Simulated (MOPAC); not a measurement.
# A workflow on CH6AlBO (SMILES B[O][AlH][CH3]), part 2 of 2

MOPAC 23.2.5.

## (5) Base: a transition-state search at MNDO (run 4)

The input, mol.mop:

```
MNDO TS CYCLES=150 GNORM=0.1 CHARGE=0 THREADS=1 AUX(PRECISION=6)
CH6AlBO

B     -0.273444 1     2.077622 1     0.529220 1
O      0.443093 1     0.893800 1     0.662953 1
Al     0.998797 1    -0.438203 1    -0.233928 1
C     -0.139038 1    -1.844562 1    -0.433446 1
H     -0.511473 1     2.362763 1    -0.610165 1
H     -0.112888 1     1.361774 1     1.701045 1
H      2.279538 1    -0.324254 1    -0.789660 1
H     -1.199906 1    -1.571075 1    -0.267947 1
H      0.090929 1    -2.665040 1     0.274969 1
H     -0.067310 1    -2.258424 1    -1.459634 1
```

The run is started by

```console
$ mopac mol.mop
```

mol.out:

```text
MOPAC v23.2.5
MNDO CALCULATION RESULTS
[...]
 *  GNORM      - EXIT WHEN GRADIENT NORM DROPS BELOW 0.100
[...]
           Empirical Formula: C H6 O B Al  =    10 atoms
      MOLECULAR POINT GROUP   :   C1
[...]
 CYCLE:     1 TIME:   0.031 TIME LEFT:  2.00D  GRAD.:    59.692 HEAT:  3.385651
[...]
 CYCLE:   124 TIME:   0.004 TIME LEFT:  2.00D  GRAD.:     0.083 HEAT:  1.333497
[...]
     SCF FIELD WAS ACHIEVED
[...]
          FINAL HEAT OF FORMATION =          1.33350 KCAL/MOL =       5.57935 KJ/MOL
          COSMO AREA              =        124.38 SQUARE ANGSTROMS
          COSMO VOLUME            =        111.40 CUBIC ANGSTROMS
          GRADIENT NORM           =          0.08259          =       0.02612 PER ATOM
          IONIZATION POTENTIAL    =          7.987211 EV
          HOMO LUMO ENERGIES (EV) =         -7.987  0.014
          NO. OF FILLED LEVELS    =         11
          MOLECULAR WEIGHT        =         71.8493         POINT GROUP:  C1
[...]
                             CARTESIAN COORDINATES
   1    B        0.016179909     2.257861312     0.754087213
   2    O        0.032181039     0.888667095     0.416946838
   3   Al        0.785417367    -0.388543986    -0.418827184
   4    C        0.046160955    -2.047971189    -0.282334247
   5    H        0.888451619     2.918801889     0.294640132
   6    H       -0.876986340     1.250079218     1.139975233
   7    H        1.942582234    -0.102831061    -1.159414366
   8    H       -1.028909713    -2.034633250    -0.014470919
   9    H        0.569547405    -2.638286612     0.498849885
  10    H        0.137565195    -2.611959438    -1.232243086
           Empirical Formula: C H6 O B Al  =    10 atoms
[...]
              NET ATOMIC CHARGES AND DIPOLE CONTRIBUTIONS
  ATOM NO.   TYPE          CHARGE      No. of ELECS.   s-Pop       p-Pop
    1          B          -0.122483        3.1225     1.62701     1.49548
    2          O          -0.426777        6.4268     1.75563     4.67115
    3         Al           0.816021        2.1840     0.92791     1.25607
    4          C          -0.199277        4.1993     1.25316     2.94612
    5          H          -0.189618        1.1896     1.18962
    6          H           0.375459        0.6245     0.62454
    7          H          -0.241256        1.2413     1.24126
    8          H          -0.009044        1.0090     1.00904
    9          H          -0.001599        1.0016     1.00160
   10          H          -0.001426        1.0014     1.00143
 DIPOLE           X         Y         Z       TOTAL
 POINT-CHG.    -1.644    -2.871     0.467     3.341
 HYBRID         0.723    -0.432    -0.586     1.026
 SUM           -0.921    -3.303    -0.120     3.431
[...]
 * JOB ENDED NORMALLY *
[...]
```

Run time: 0.28 s. Hardware: 1 thread of Arm Neoverse V1, shared host.

Step by step:

| step | energy from the first frame kept (eV) | largest force (eV/Å) |
| --- | --- | --- |
| 0 | 0.0000 | 1.7930 |
| 5 | 0.0018 | 0.5998 |
| 10 | -0.0393 | 0.6866 |
| 15 | -0.0687 | 0.3186 |
| 20 | -0.0820 | 0.3293 |
| 25 | -0.0860 | 0.0509 |
| 30 | -0.0876 | 0.0966 |
| 35 | -0.0888 | 0.0664 |
| 40 | -0.0890 | 0.0175 |
| 45 | -0.0890 | 0.0130 |
| 50 | -0.0890 | 0.0074 |
| 55 | -0.0890 | 0.0151 |
| 60 | -0.0890 | 0.0072 |
| 65 | -0.0890 | 0.0034 |
| 70 | -0.0890 | 0.0038 |
| 75 | -0.0890 | 0.0051 |
| 80 | -0.0889 | 0.0287 |
| 85 | -0.0889 | 0.0334 |
| 90 | -0.0890 | 0.0071 |
| 95 | -0.0889 | 0.0553 |
| 100 | -0.0890 | 0.0125 |
| 105 | -0.0890 | 0.0097 |
| 110 | -0.0890 | 0.0058 |
| 115 | -0.0885 | 0.1169 |
| 120 | -0.0889 | 0.0534 |
| 123 | -0.0890 | 0.0019 |

After the run. Bond lengths: B1–O2 1.410 Å, O2–Al3 1.702 Å, Al3–C4 1.822 Å, B1–H5 1.187 Å, Al3–H7 1.403 Å, C4–H8 1.108 Å, C4–H9 1.110 Å, C4–H10 1.108 Å. Some angles: B1–O2–Al3 148.3°, O2–Al3–C4 117.8°, O2–B1–H5 116.1°, O2–Al3–H7 118.1°, C4–Al3–H7 124.0°, Al3–C4–H8 113.6°, Al3–C4–H9 110.2°, Al3–C4–H10 111.5°, H8–C4–H9 107.1°, H8–C4–H10 107.1°. A long bond or contact: B1–H6 1.401 Å.

## (6) Base: vibrational wavenumbers at MNDO (run 5)

The input, mol.mop:

```
FORCE THERMO MNDO AUX(PRECISION=6) T=10M THREADS=1
CH6AlBO charge 0

B 0.016180 1 2.257861 1 0.754087 1
O 0.032181 1 0.888667 1 0.416947 1
Al 0.785417 1 -0.388544 1 -0.418827 1
C 0.046161 1 -2.047971 1 -0.282334 1
H 0.888452 1 2.918802 1 0.294640 1
H -0.876986 1 1.250079 1 1.139975 1
H 1.942582 1 -0.102831 1 -1.159414 1
H -1.028910 1 -2.034633 1 -0.014471 1
H 0.569547 1 -2.638287 1 0.498850 1
H 0.137565 1 -2.611959 1 -1.232243 1
```

The run is started by

```console
$ mopac mol.mop
```

mol.out:

```text
MOPAC v23.2.5
MNDO CALCULATION RESULTS
[...]
           Empirical Formula: C H6 O B Al  =    10 atoms
      MOLECULAR POINT GROUP   :   C1
[...]
 DIPOLE           X         Y         Z       TOTAL
 POINT-CHG.     2.657    -2.025    -0.009     3.341
 HYBRID         0.568     0.854     0.022     1.026
 SUM            3.226    -1.171     0.013     3.431
          GRADIENT NORM =   0.11922
[...]
         ENERGY IS NOT MEANINGFULL. ZERO POINT ENERGY PRINTED
[...]
 FREQUENCY         -2604.82         B  1 -- H  6         -52.0% (-94.2%)     16.7%
[...]
 FREQUENCY            50.49         C  4 -- H  9         +34.5% (999.0%)      1.0%
[...]
 FREQUENCY          2799.36         B  1 -- H  5         +90.8% ( 98.0%)     99.8%
[...]
 FREQUENCY          3249.31         C  4 -- H  9         +72.4% ( 87.3%)     99.4%
[...]
 FREQUENCY          3259.60         C  4 -- H  8         +50.5% ( 73.1%)     97.5%
[...]
 FREQUENCY          3331.01         C  4 -- H  8         +38.4% ( 60.0%)     97.4%
[...]
   TEMP. (K)   PARTITION FUNCTION   H.O.F.    ENTHALPY  HEAT CAPACITY ENTROPY
                                   KCAL/MOL   CAL/MOLE    CAL/K/MOL  CAL/K/MOL
 298.00  VIB.     0.5619D+02                  2517.8468    16.0023    16.4551
         ROT.     0.6297D+05                   888.2803     2.9808    24.9403
         INT.     0.3539D+07                  3406.1271    18.9831    41.3954
         TRA.     0.5888D+27                  1480.4672     4.9680    38.7303
         TOT.                        1.333    4886.5943    23.9512    80.1258
 200.00  VIB.     0.1354D+02                  1176.4592    11.2680    11.0596
         ROT.     0.3462D+05                   596.1613     2.9808    23.7517
[...]
           FORCE CONSTANT IN CARTESIAN COORDINATES (Millidynes/A)
    ATOM   CHEMICAL       X               Y               Z
   NUMBER   SYMBOL  FORCE CONSTANT  FORCE CONSTANT  FORCE CONSTANT
      1       B        5.521343        4.994008        0.328186
      2       O        8.549383        0.206529        0.378091
      3      Al        5.814519        5.016166        1.119939
      4       C        6.810304        7.857594        7.927716
      5       H        1.426465        3.384736        0.071972
      6       H       -2.560915        2.280755        0.116427
      7       H        0.327433        2.565304        0.115035
      8       H        0.665462        5.260242        1.369703
      9       H        1.244383        0.678036        5.265210
     10       H        3.190563        1.828235        2.254698
[...]
 * JOB ENDED NORMALLY *
[...]
```

Wall time 0.12 s (1 thread of Arm Neoverse V1, shared host).

## (7) Base: the intrinsic reaction coordinate at MNDO (path step 0.2 angstrom) (run 6)

The input, input.mop:

```
mndo x-priority=0.2 irc=1* cycles=60 aux(precision=6) t=10m threads=1
CH6AlBO

B 0.016180 1 2.257861 1 0.754087 1
O 0.032181 1 0.888667 1 0.416947 1
Al 0.785417 1 -0.388544 1 -0.418827 1
C 0.046161 1 -2.047971 1 -0.282334 1
H 0.888452 1 2.918802 1 0.294640 1
H -0.876986 1 1.250079 1 1.139975 1
H 1.942582 1 -0.102831 1 -1.159414 1
H -1.028910 1 -2.034633 1 -0.014471 1
H 0.569547 1 -2.638287 1 0.498850 1
H 0.137565 1 -2.611959 1 -1.232243 1
```

The run is started by

```console
$ mopac input.mop
```

input.out:

```text
MOPAC v23.2.5
MNDO CALCULATION RESULTS
[...]
          CARTESIAN COORDINATES
    NO.       ATOM           X           Y           Z
     1         B          0.0162      2.2579      0.7541
     2         O          0.0322      0.8887      0.4169
     3        Al          0.7854     -0.3885     -0.4188
     4         C          0.0462     -2.0480     -0.2823
     5         H          0.8885      2.9188      0.2946
     6         H         -0.8770      1.2501      1.1400
     7         H          1.9426     -0.1028     -1.1594
     8         H         -1.0289     -2.0346     -0.0145
     9         H          0.5695     -2.6383      0.4989
    10         H          0.1376     -2.6120     -1.2322
           Empirical Formula: C H6 O B Al  =    10 atoms
      MOLECULAR POINT GROUP   :   C1
[...]
 DIPOLE           X         Y         Z       TOTAL
 POINT-CHG.     2.659    -2.026    -0.009     3.342
 HYBRID         0.568     0.855     0.022     1.026
 SUM            3.227    -1.171     0.013     3.433
          GRADIENT NORM =   0.20888
[...]
     POINT   POTENTIAL  +  ENERGY LOST   =   TOTAL      ERROR    REF%   MOVEMENT
       1       1.33350      0.00000          1.33350   0.00000     1   %  0.0000
[...]
     POINT   POTENTIAL  +  ENERGY LOST   =   TOTAL      ERROR    REF%   MOVEMENT
       1       1.33350      0.00000          1.33350   0.00000     1   %  0.0000
[...]
 * JOB ENDED NORMALLY *
[...]
```

Wall time 3.9 s (1 thread of Arm Neoverse V1, shared host).

Step by step:

| step | energy from the first frame kept (eV) |
| --- | --- |
| 0 | 0.0000 |
| 2 | 0.0098 |
| 4 | 0.0401 |
| 6 | 0.1718 |
| 8 | 0.7929 |
| 10 | 1.5821 |
| 12 | 0.4341 |
| 14 | -1.3331 |
| 16 | -2.5318 |
| 18 | -3.0532 |
| 20 | -3.0916 |
| 22 | -3.0946 |
| 24 | -3.0975 |
| 26 | -3.1029 |
| 28 | -3.1106 |
| 30 | -3.1213 |
| 32 | -3.1341 |
| 34 | -3.1481 |
| 36 | -3.1626 |
| 38 | -3.1763 |
| 40 | -3.1889 |
| 42 | -3.1996 |
| 44 | -3.2076 |
| 46 | -3.2125 |
| 47 | -3.2139 |

## (8) What came out

What follows sums up all 2 parts.

| quantity | value |
| --- | --- |
| run 1, MNDO: dipole moment | 1.46 D |
| run 1, MNDO: HOMO energy | -10.73 eV |
| run 1, MNDO: LUMO energy | 0.48 eV |
| run 1, MNDO: HOMO–LUMO gap | 11.21 eV |
| run 1, MNDO: heat of formation | -109.3 kcal/mol |
| base, run 2: dipole moment | 2.97 D |
| base, run 2: HOMO energy | -9.88 eV |
| base, run 2: LUMO energy | 1.20 eV |
| base, run 2: HOMO–LUMO gap | 11.08 eV |
| base, run 2: heat of formation | -53.0 kcal/mol |
| run 3, MNDO: dipole moment | 2.98 D |
| run 3, MNDO: HOMO energy | -8.23 eV |
| run 3, MNDO: LUMO energy | -0.02 eV |
| run 3, MNDO: HOMO–LUMO gap | 8.21 eV |
| run 3, MNDO: heat of formation | 3.3 kcal/mol |
| base, run 4: dipole moment | 3.43 D |
| base, run 4: HOMO energy | -7.99 eV |
| base, run 4: LUMO energy | 0.01 eV |
| base, run 4: HOMO–LUMO gap | 8.00 eV |
| base, run 4: heat of formation | 1.3 kcal/mol |
| base, run 5: heat of formation | 1.3 kcal/mol |
| base, run 5: lowest harmonic wavenumber | 2605i cm⁻¹ (imaginary) |
| base, run 5: highest harmonic wavenumber | 3331 cm⁻¹ |
| base, run 6: heat of formation | 1.3 kcal/mol |

What this shows: The optimisation (run 1, MNDO) took 31 steps and changed the energy by -0.414 eV. The optimisation (base, run 2) took 95 steps and changed the energy by -3.716 eV. Bonds broke or formed on the way. 1 mode is imaginary (lowest 2605i cm⁻¹): a first-order saddle point.
